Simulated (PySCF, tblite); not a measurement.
# C₄H₁₅AsSi₂: geometry, infrared bands and NMR shifts

Wanted: the infrared bands and NMR shifts of C₄H₁₅AsSi₂ (`CC[C@@H]([SiH3])[Si@@H](C)[AsH2]`), by calculation.

Programs: tblite 0.8.0 and PySCF 2.14.0, with density-fitted response routines of our own. Each step states its level of theory. These are calculated values for one molecule in the gas phase, unless marked as measured. Atoms are numbered from 0 throughout.

**1. The molecule as given**

22 atoms, charge 0, multiplicity 1; geometry from: force field or distance geometry start.

Bonds of the start (Å): C0–C1 1.50, C1–C2 1.52, C2–Si3 1.87, C2–Si4 1.87, Si4–C5 1.88, Si4–As6 2.31, C0–H7 1.11, C0–H8 1.10, C0–H9 1.12, C1–H10 1.14, C1–H11 1.12, C2–H12 1.11, Si3–H13 1.45, Si3–H14 1.47, Si3–H15 1.48, Si4–H16 1.46, C5–H17 1.10, C5–H18 1.10, C5–H19 1.11, As6–H20 1.57, As6–H21 1.56.

**2. Optimising the geometry with GFN2-xTB**

Job settings and geometry (Å):

```
{"job": {"kind": "relax", "xc": "GFN2-xTB", "basis": "xTB"}, "charge": 0, "multiplicity": 1}
C     -2.777000    -0.629500    -0.433100
C     -1.426000    -1.060600     0.040300
C     -0.386300    -0.083500    -0.469800
Si    -0.867800     1.591100     0.212600
Si     1.347200    -0.582200     0.006100
C      2.498800     0.117800    -1.301200
As     1.913400     0.089400     2.145000
H     -3.106600    -1.268200    -1.282400
H     -2.788000     0.405800    -0.804400
H     -3.503900    -0.787300     0.407600
H     -1.344600    -0.974000     1.169300
H     -1.190400    -2.111100    -0.265200
H     -0.453300    -0.006300    -1.575100
H     -0.888500     2.578300    -0.856000
H      0.093400     1.914500     1.280700
H     -2.197400     1.462600     0.849000
H      1.460600    -2.036600    -0.053100
H      2.140100     1.132200    -1.546600
H      3.512700     0.170500    -0.878500
H      2.432900    -0.569100    -2.168700
H      2.503500     1.540200     2.039000
H      3.016500    -0.874300     2.682100
```

Run with:

```sh
$ OMP_NUM_THREADS=1 python probes_run.py task.json out
```

This one command runs all jobs of the session in turn.

What it wrote:

```text
step      E/eV     max force
  0    -598.05830    2.032
  1    -598.30087    1.630
  2    -598.53547    1.073
  3    -598.72569    1.010
  4    -598.86814    0.708
  5    -598.93422    0.479
  6    -598.97973    0.417
  7    -599.00579    0.328
  8    -599.02797    0.372
  9    -599.04744    0.321
 10    -599.06217    0.295
 11    -599.07459    0.282
 12    -599.08714    0.298
 13    -599.09883    0.370
 14    -599.10902    0.336
 15    -599.11826    0.268
 16    -599.12682    0.231
 17    -599.13388    0.159
 18    -599.13888    0.136
 19    -599.14238    0.108
 20    -599.14575    0.151
 21    -599.14967    0.171
 22    -599.15393    0.182
 23    -599.15828    0.137
 24    -599.16255    0.161
 25    -599.16627    0.161
 26    -599.16933    0.130
 27    -599.17192    0.112
 28    -599.17414    0.127
 29    -599.17650    0.137
 30    -599.17938    0.145
 31    -599.18294    0.184
 32    -599.18739    0.245
 33    -599.19263    0.285
 34    -599.19789    0.242
 35    -599.20269    0.180
 36    -599.20725    0.185
 37    -599.21126    0.162
 38    -599.21469    0.165
 39    -599.21813    0.166
 40    -599.22225    0.165
 41    -599.22823    0.177
 42    -599.23648    0.235
 43    -599.24509    0.226
 44    -599.25183    0.152
 45    -599.25484    0.232
 46    -599.25805    0.211
 47    -599.26133    0.133
 48    -599.26596    0.078
 49    -599.26807    0.079
 50    -599.27027    0.078
 51    -599.27163    0.094
 52    -599.27318    0.094
 53    -599.27498    0.096
 54    -599.27695    0.094
 55    -599.27865    0.075
 56    -599.28006    0.104
 57    -599.28138    0.092
 58    -599.28278    0.092
 59    -599.28439    0.084
 60    -599.28612    0.084
 61    -599.28754    0.072
 62    -599.28862    0.067
 63    -599.28982    0.070
 64    -599.29114    0.089
 65    -599.29262    0.088
 66    -599.29399    0.071
 67    -599.29512    0.057
 68    -599.29601    0.065
 69    -599.29679    0.065
 70    -599.29752    0.061
 71    -599.29828    0.069
 72    -599.29906    0.063
 73    -599.29984    0.057
 74    -599.30063    0.066
 75    -599.30146    0.065
 76    -599.30234    0.080
 77    -599.30312    0.061
 78    -599.30364    0.045
 79    -599.30402    0.061
 80    -599.30441    0.054
 81    -599.30499    0.060
 82    -599.30564    0.045
 83    -599.30628    0.055
 84    -599.30690    0.052
 85    -599.30748    0.054
 86    -599.30793    0.037
 87    -599.30824    0.038
 88    -599.30854    0.037
 89    -599.30896    0.051
 90    -599.30955    0.067
 91    -599.31021    0.059
 92    -599.31081    0.067
 93    -599.31142    0.068
 94    -599.31222    0.064
 95    -599.31341    0.094
 96    -599.31492    0.099
 97    -599.31645    0.093
 98    -599.31786    0.090
 99    -599.31933    0.089
100    -599.32134    0.115
101    -599.32396    0.136
102    -599.31871    0.298
103    -599.32727    0.113
104    -599.32833    0.093
105    -599.33018    0.081
106    -599.33084    0.076
107    -599.33253    0.063
108    -599.33313    0.064
109    -599.33392    0.064
110    -599.33451    0.067
111    -599.33534    0.057
112    -599.33609    0.059
113    -599.33672    0.063
114    -599.33716    0.037
115    -599.33754    0.040
116    -599.33800    0.044
117    -599.33853    0.063
118    -599.33911    0.070
119    -599.33962    0.045
120    -599.34010    0.046
121    -599.34046    0.056
122    -599.34096    0.054
123    -599.34162    0.065
124    -599.34260    0.080
125    -599.34365    0.081
126    -599.34447    0.080
127    -599.34494    0.048
128    -599.34545    0.052
129    -599.34610    0.056
130    -599.34685    0.061
131    -599.34784    0.080
132    -599.34902    0.073
133    -599.35017    0.067
134    -599.35112    0.068
135    -599.35172    0.059
136    -599.35215    0.054
137    -599.35262    0.044
138    -599.35304    0.051
139    -599.35341    0.068
140    -599.35379    0.046
141    -599.35421    0.035
142    -599.35446    0.031
143    -599.35475    0.036
144    -599.35494    0.033
145    -599.35513    0.027
146    -599.35530    0.023
147    -599.35543    0.022
148    -599.35552    0.020
149    -599.35561    0.024
150    -599.35570    0.026
151    -599.35579    0.020
152    -599.35586    0.015
153    -599.35590    0.014
154    -599.35594    0.014
155    -599.35598    0.015
156    -599.35603    0.016
157    -599.35609    0.016
158    -599.35615    0.024
159    -599.35623    0.027
160    -599.35631    0.021
161    -599.35639    0.014
162    -599.35645    0.018
163    -599.35651    0.022
164    -599.35659    0.024
165    -599.35669    0.023
166    -599.35681    0.021
167    -599.35691    0.021
168    -599.35699    0.022
169    -599.35708    0.022
170    -599.35720    0.023
171    -599.35736    0.026
172    -599.35753    0.023
173    -599.35765    0.022
174    -599.35776    0.020
175    -599.35787    0.016
176    -599.35797    0.016
177    -599.35805    0.014
178    -599.35811    0.012
179    -599.35815    0.013
180    -599.35820    0.014
181    -599.35825    0.011
182    -599.35828    0.012
183    -599.35831    0.014
184    -599.35835    0.014
185    -599.35839    0.014
186    -599.35842    0.014
187    -599.35846    0.014
188    -599.35850    0.018
189    -599.35856    0.022
190    -599.35865    0.026
191    -599.35875    0.026
192    -599.35885    0.022
193    -599.35896    0.027
194    -599.35910    0.027
195    -599.35929    0.041
196    -599.35954    0.046
197    -599.35984    0.035
198    -599.36021    0.039
199    -599.36059    0.043
200    -599.36098    0.045
201    -599.35965    0.123
202    -599.36155    0.033
203    -599.36180    0.034
204    -599.36244    0.052
205    -599.36269    0.048
206    -599.36303    0.041
207    -599.36340    0.040
208    -599.36374    0.026
209    -599.36399    0.043
210    -599.36418    0.034
211    -599.36436    0.035
212    -599.36450    0.017
213    -599.36458    0.017
214    -599.36467    0.022
215    -599.36473    0.015
216    -599.36478    0.013
217    -599.36481    0.013
218    -599.36486    0.015
219    -599.36493    0.022
220    -599.36497    0.019
221    -599.36501    0.013
222    -599.36505    0.013
223    -599.36508    0.012
224    -599.36511    0.016
225    -599.36515    0.016
226    -599.36519    0.017
227    -599.36523    0.012
228    -599.36528    0.016
229    -599.36533    0.018
230    -599.36539    0.019
231    -599.36546    0.016
232    -599.36551    0.012
233    -599.36556    0.014
234    -599.36560    0.012
235    -599.36563    0.013
236    -599.36567    0.010
237    -599.36569    0.010
```

Relaxation path: (not every step is listed)

```csv
step,energy from step 0 (eV),largest force (eV/Å)
0,0.0000,2.0315
1,-0.2426,1.6303
2,-0.4772,1.0732
3,-0.6674,1.0098
4,-0.8098,0.7076
5,-0.8759,0.4793
6,-0.9214,0.4166
7,-0.9475,0.3284
8,-0.9697,0.3719
30,-1.1211,0.1453
52,-1.2149,0.0940
74,-1.2423,0.0657
96,-1.2566,0.0992
118,-1.2808,0.0698
140,-1.2955,0.0463
162,-1.2981,0.0177
184,-1.3000,0.0141
206,-1.3047,0.0409
228,-1.3070,0.0160
232,-1.3072,0.0124
233,-1.3073,0.0136
234,-1.3073,0.0121
235,-1.3073,0.0128
236,-1.3074,0.0105
237,-1.3074,0.0097
```

Distances of close pairs at the start and the end, largest changes first:

```csv
bond,before (Å),after (Å),change (Å)
As6–H20,1.570,1.500,-0.070
As6–H21,1.560,1.500,-0.060
C2–Si4,1.866,1.920,+0.054
C1–H10,1.135,1.097,-0.038
C0–H9,1.123,1.088,-0.034
C2–Si3,1.871,1.904,+0.033
Si4–C5,1.878,1.907,+0.030
C0–C1,1.495,1.523,+0.028
```

The next job starts from the end point, and lists it.

**3. Harmonic vibrations with GFN2-xTB**

Job settings and geometry (Å):

```
{"job": {"kind": "ir", "xc": "GFN2-xTB", "basis": "xTB"}, "charge": 0, "multiplicity": 1}
C     -2.885123    -0.823182    -0.073965
C     -1.416772    -1.016209     0.282283
C     -0.465680    -0.109036    -0.500072
Si    -0.768596     1.740736    -0.164982
Si     1.333690    -0.634053    -0.085640
C      2.588029     0.314163    -1.165430
As     1.678362    -0.349470     2.209085
H     -3.034123    -0.943957    -1.145253
H     -3.224625     0.169672     0.209102
H     -3.500661    -1.557583     0.441745
H     -1.281957    -0.836557     1.356546
H     -1.149755    -2.061483     0.094334
H     -0.627360    -0.293238    -1.566589
H      0.278431     2.538661    -0.811817
H     -0.735784     1.963886     1.288356
H     -2.055290     2.193695    -0.703278
H      1.456724    -2.068228    -0.455455
H      2.661659     1.352736    -0.855128
H      3.574831    -0.128852    -1.066124
H      2.323038     0.299369    -2.217729
H      2.135235     1.067375     2.024032
H      3.105316    -0.799059     2.103562
```

What it wrote:

```text
mode    cm-1     km/mol
  1      24.2      0.11
  2      59.8      0.35
  3      65.4      0.26
  4      90.7      0.25
  5     104.0      0.43
  6     128.4      0.36
  7     133.7      2.30
  8     140.7      0.92
  9     204.9      1.36
 10     224.8      1.09
 11     245.8      5.27
 12     315.0      0.20
 13     330.0      5.78
 14     373.0      3.30
 15     509.7     38.61
 16     550.4     52.74
 17     570.7     70.42
 18     608.4     98.16
 19     637.3      5.48
 20     667.4     34.91
 21     691.0    115.22
 22     740.6     39.17
 23     775.2    190.86
 24     779.8    161.39
 25     789.9    203.86
 26     821.1    219.62
 27     823.7    226.46
 28     830.8    122.13
 29     854.2     41.36
 30     953.0      7.91
 31    1012.0    145.37
 32    1045.7     20.71
 33    1069.3     20.96
 34    1112.9     19.11
 35    1132.0     29.75
 36    1237.9      2.95
 37    1296.9      2.12
 38    1348.3      7.02
 39    1364.7      8.08
 40    1412.9      2.82
 41    1485.5      1.91
 42    1488.7      0.19
 43    1494.5      1.21
 44    1501.9      3.08
 45    1504.9      2.62
 46    1917.6    727.10
 47    1924.8    548.50
 48    2057.2    447.99
 49    2187.6    289.24
 50    2225.2    427.03
 51    2237.5    229.70
 52    2898.5     54.68
 53    2920.7     63.70
 54    2935.3     42.22
 55    3024.2     43.45
 56    3028.5     28.93
 57    3029.3     44.38
 58    3034.0     23.74
 59    3041.8     24.04
 60    3043.1     31.56
```

The strongest bands and the atoms that carry them (share of the mass-weighted mode):

```csv
cm⁻¹,km/mol,atoms
821,219.6,"H17 30 %, H19 27 %, C5 14 %"
824,226.5,"H18 23 %, H15 16 %, H17 13 %, H13 12 %"
1918,727.1,"H20 83 %, H21 16 %"
1925,548.5,"H21 83 %, H20 16 %"
2057,448.0,H16 96 %
2188,289.2,H14 97 %
2225,427.0,"H13 63 %, H15 33 %"
2238,229.7,"H15 64 %, H13 34 %"
```

**4. NMR shieldings: PBE0/pcSseg-1**

Same as in step 3 but for these lines:

```diff
@@ -1,2 +1,2 @@
-{"job": {"kind": "ir", "xc": "GFN2-xTB", "basis": "xTB"}, "charge": 0, "multiplicity": 1}
+{"job": {"kind": "nmr", "xc": "PBE0", "basis": "pcSseg-1"}, "charge": 0, "multiplicity": 1}
 C     -2.885123    -0.823182    -0.073965
```

Method: GIAO PBE0/pcSseg-1 NMR shielding, non-relativistic, gas phase.

What it wrote:

```text
coarse grid: 77960 points
cycle   1  E = -2975.2640767427  dE = -5.986e-01  |g| = 8.031e-01  |ddm| = 4.144e+00
cycle   2  E = -2975.2453267716  dE =  1.875e-02  |g| = 6.974e-01  |ddm| = 9.420e-01
cycle   3  E = -2975.3285272266  dE = -8.320e-02  |g| = 1.385e-01  |ddm| = 6.821e-01
cycle   4  E = -2975.3333787679  dE = -4.852e-03  |g| = 3.846e-02  |ddm| = 1.917e-01
cycle   5  E = -2975.3337255117  dE = -3.467e-04  |g| = 9.278e-03  |ddm| = 4.609e-02
cycle   6  E = -2975.3337479815  dE = -2.247e-05  |g| = 1.467e-03  |ddm| = 1.098e-02
cycle   7  E = -2975.3337485859  dE = -6.044e-07  |g| = 4.161e-04  |ddm| = 2.589e-03
final grid: 162344 points
cycle   8  E = -2975.3337431814  dE = -5.322e-08  |g| = 4.771e-04  |ddm| = 2.319e-03
cycle   9  E = -2975.3337431513  dE =  3.009e-08  |g| = 5.875e-04  |ddm| = 1.332e-03
cycle  10  E = -2975.3337432519  dE = -1.006e-07  |g| = 5.826e-05  |ddm| = 7.087e-04
cycle  11  E = -2975.3337432527  dE = -8.445e-10  |g| = 7.851e-06  |ddm| = 6.625e-05
converged SCF energy = -2975.3337432527

GIAO shielding tensors (ppm)
atom      isotropic    diamagn.    paramagn.     s11        s22        s33       span
  0 C      167.582     246.204     -78.622    153.155    164.811    184.780     31.624
  1 C      159.480     249.012     -89.532    151.213    157.000    170.227     19.014
  2 C      174.349     258.369     -84.020    152.650    176.801    193.597     40.947
  3 Si     425.781     882.463    -456.682    394.346    411.128    471.869     77.524
  4 Si     354.386     881.568    -527.182    311.111    352.241    399.805     88.694
  5 C      183.004     254.030     -71.026    175.097    179.823    194.091     18.994
  6 As    1979.018    2879.167    -900.150   1853.234   1973.711   2110.108    256.874
  7 H       30.889      29.783       1.106     26.586     28.881     37.199     10.614
  8 H       30.422      30.026       0.395     25.287     30.325     35.653     10.367
  9 H       30.340      27.766       2.574     25.283     27.447     38.290     13.007
 10 H       30.001      32.843      -2.841     23.715     31.804     34.486     10.771
 11 H       29.902      32.430      -2.529     23.645     30.642     35.418     11.773
 12 H       31.413      35.373      -3.960     26.998     29.766     37.476     10.477
 13 H       27.916      31.625      -3.709     23.690     27.385     32.673      8.983
 14 H       28.116      31.377      -3.260     24.050     28.267     32.033      7.983
 15 H       27.562      30.745      -3.183     23.229     26.026     33.430     10.201
 16 H       26.894      30.866      -3.972     23.608     24.933     32.141      8.533
 17 H       31.255      32.406      -1.151     27.313     30.002     36.449      9.135
 18 H       31.270      29.426       1.844     26.461     28.666     38.684     12.223
 19 H       31.288      31.700      -0.412     26.138     28.710     39.015     12.878
 20 H       30.199      31.084      -0.885     22.805     25.990     41.800     18.995
 21 H       30.176      29.893       0.284     22.966     24.218     43.345     20.379
```

Run time: 2 min. Hardware: 1 thread of Intel Xeon at 2.50GHz, shared host; peak memory 1.1 GiB.

Shifts follow as δ = σ(reference) − σ, with reference shieldings (ppm) from runs at the same level and on the same kind of geometry: ¹H TMS 31.72, ¹³C TMS 186.9, ²⁹Si TMS 349.2, ⁷⁵As AsH3 1989. The references are single molecules in the gas phase. Shifts against hydride references such as AlH4− lie on their own scale. Atoms listed in one row are averaged.

```csv
atoms,environment,σ (ppm),δ (ppm)
C1,sp3 CH2,159.5,27.4
C0,methyl carbon,167.6,19.3
C2,sp3 CH bonded to 2 Si,174.3,12.6
C5,methyl carbon bonded to Si,183.0,3.9
H16,"hydrogen on a silicon bonded to 2 C, As",26.89,4.82
"H13, H14, H15",hydrogen on a silicon bonded to C,27.86,3.85
H11,hydrogen on an sp3 CH2,29.90,1.82
H10,hydrogen on an sp3 CH2,30.00,1.72
"H20, H21",hydrogen on an arsenic bonded to Si,30.19,1.53
"H7, H8, H9",hydrogen on a methyl carbon,30.55,1.17
"H17, H18, H19",hydrogen on a methyl carbon bonded to Si,31.27,0.45
H12,hydrogen on an sp3 CH bonded to 2 Si,31.41,0.30
Si4,"silicon bonded to 2 C, As, H",354.4,-5.2
Si3,"silicon bonded to C, 3 H",425.8,-76.6
As6,"arsenic bonded to Si, 2 H",1979,10
```

The run also stored atomic charges by several schemes (e):

```csv
atoms,Mulliken,IAO,Hirshfeld,ESP fit
C0,-0.25,-0.41,-0.12,-0.33
C1,-0.27,-0.24,-0.07,0.24
C2,-0.81,-0.63,-0.19,-0.13
Si3,0.47,0.57,0.30,0.24
Si4,0.71,0.70,0.30,0.48
C5,-0.60,-0.71,-0.22,-0.77
As6,-0.35,-0.06,0.04,-0.29
```

Mayer bond orders: C0–C1 1.06, C1–C2 1.00, C2–Si3 0.89, C2–Si4 0.87, Si4–C5 0.97, Si4–As6 0.94.

**5. Outcome**

```
                                                              quantity                                               value
                             strongest single infrared mode (GFN2-xTB)                               1918 cm⁻¹, 727 km/mol
                                          zero-point energy (GFN2-xTB)                                      104.4 kcal/mol
                                ¹³C shifts against TMS (PBE0/pcSseg-1)                           27.4, 19.3, 12.6, 3.9 ppm
¹H shifts against TMS (PBE0/pcSseg-1, means over atoms taken as alike)  4.82, 3.85, 1.82, 1.72, 1.53, 1.17, 0.45, 0.30 ppm
                               ²⁹Si shifts against TMS (PBE0/pcSseg-1)                                     -5.2, -76.6 ppm
                              ⁷⁵As shifts against AsH3 (PBE0/pcSseg-1)                                              10 ppm
```

**Reading.** The optimisation took 237 steps and gained 1.307 eV; among the close pairs (by a distance rule), As6–H20 changed most, from 1.570 to 1.500 Å. All 60 modes are real, so the xTB geometry is a minimum. The strongest single mode, at 1918 cm⁻¹, moves mainly H20. GFN2-xTB is a fitted tight-binding method: band positions and strengths are rough. Its intensities can rank the bands wrongly. At PBE0/pcSseg-1: The widest tensor belongs to As6: span 257 ppm, with a paramagnetic part of -900 ppm. Spin-orbit coupling is left out, which matters for shieldings and couplings at and beside the heavy atoms.
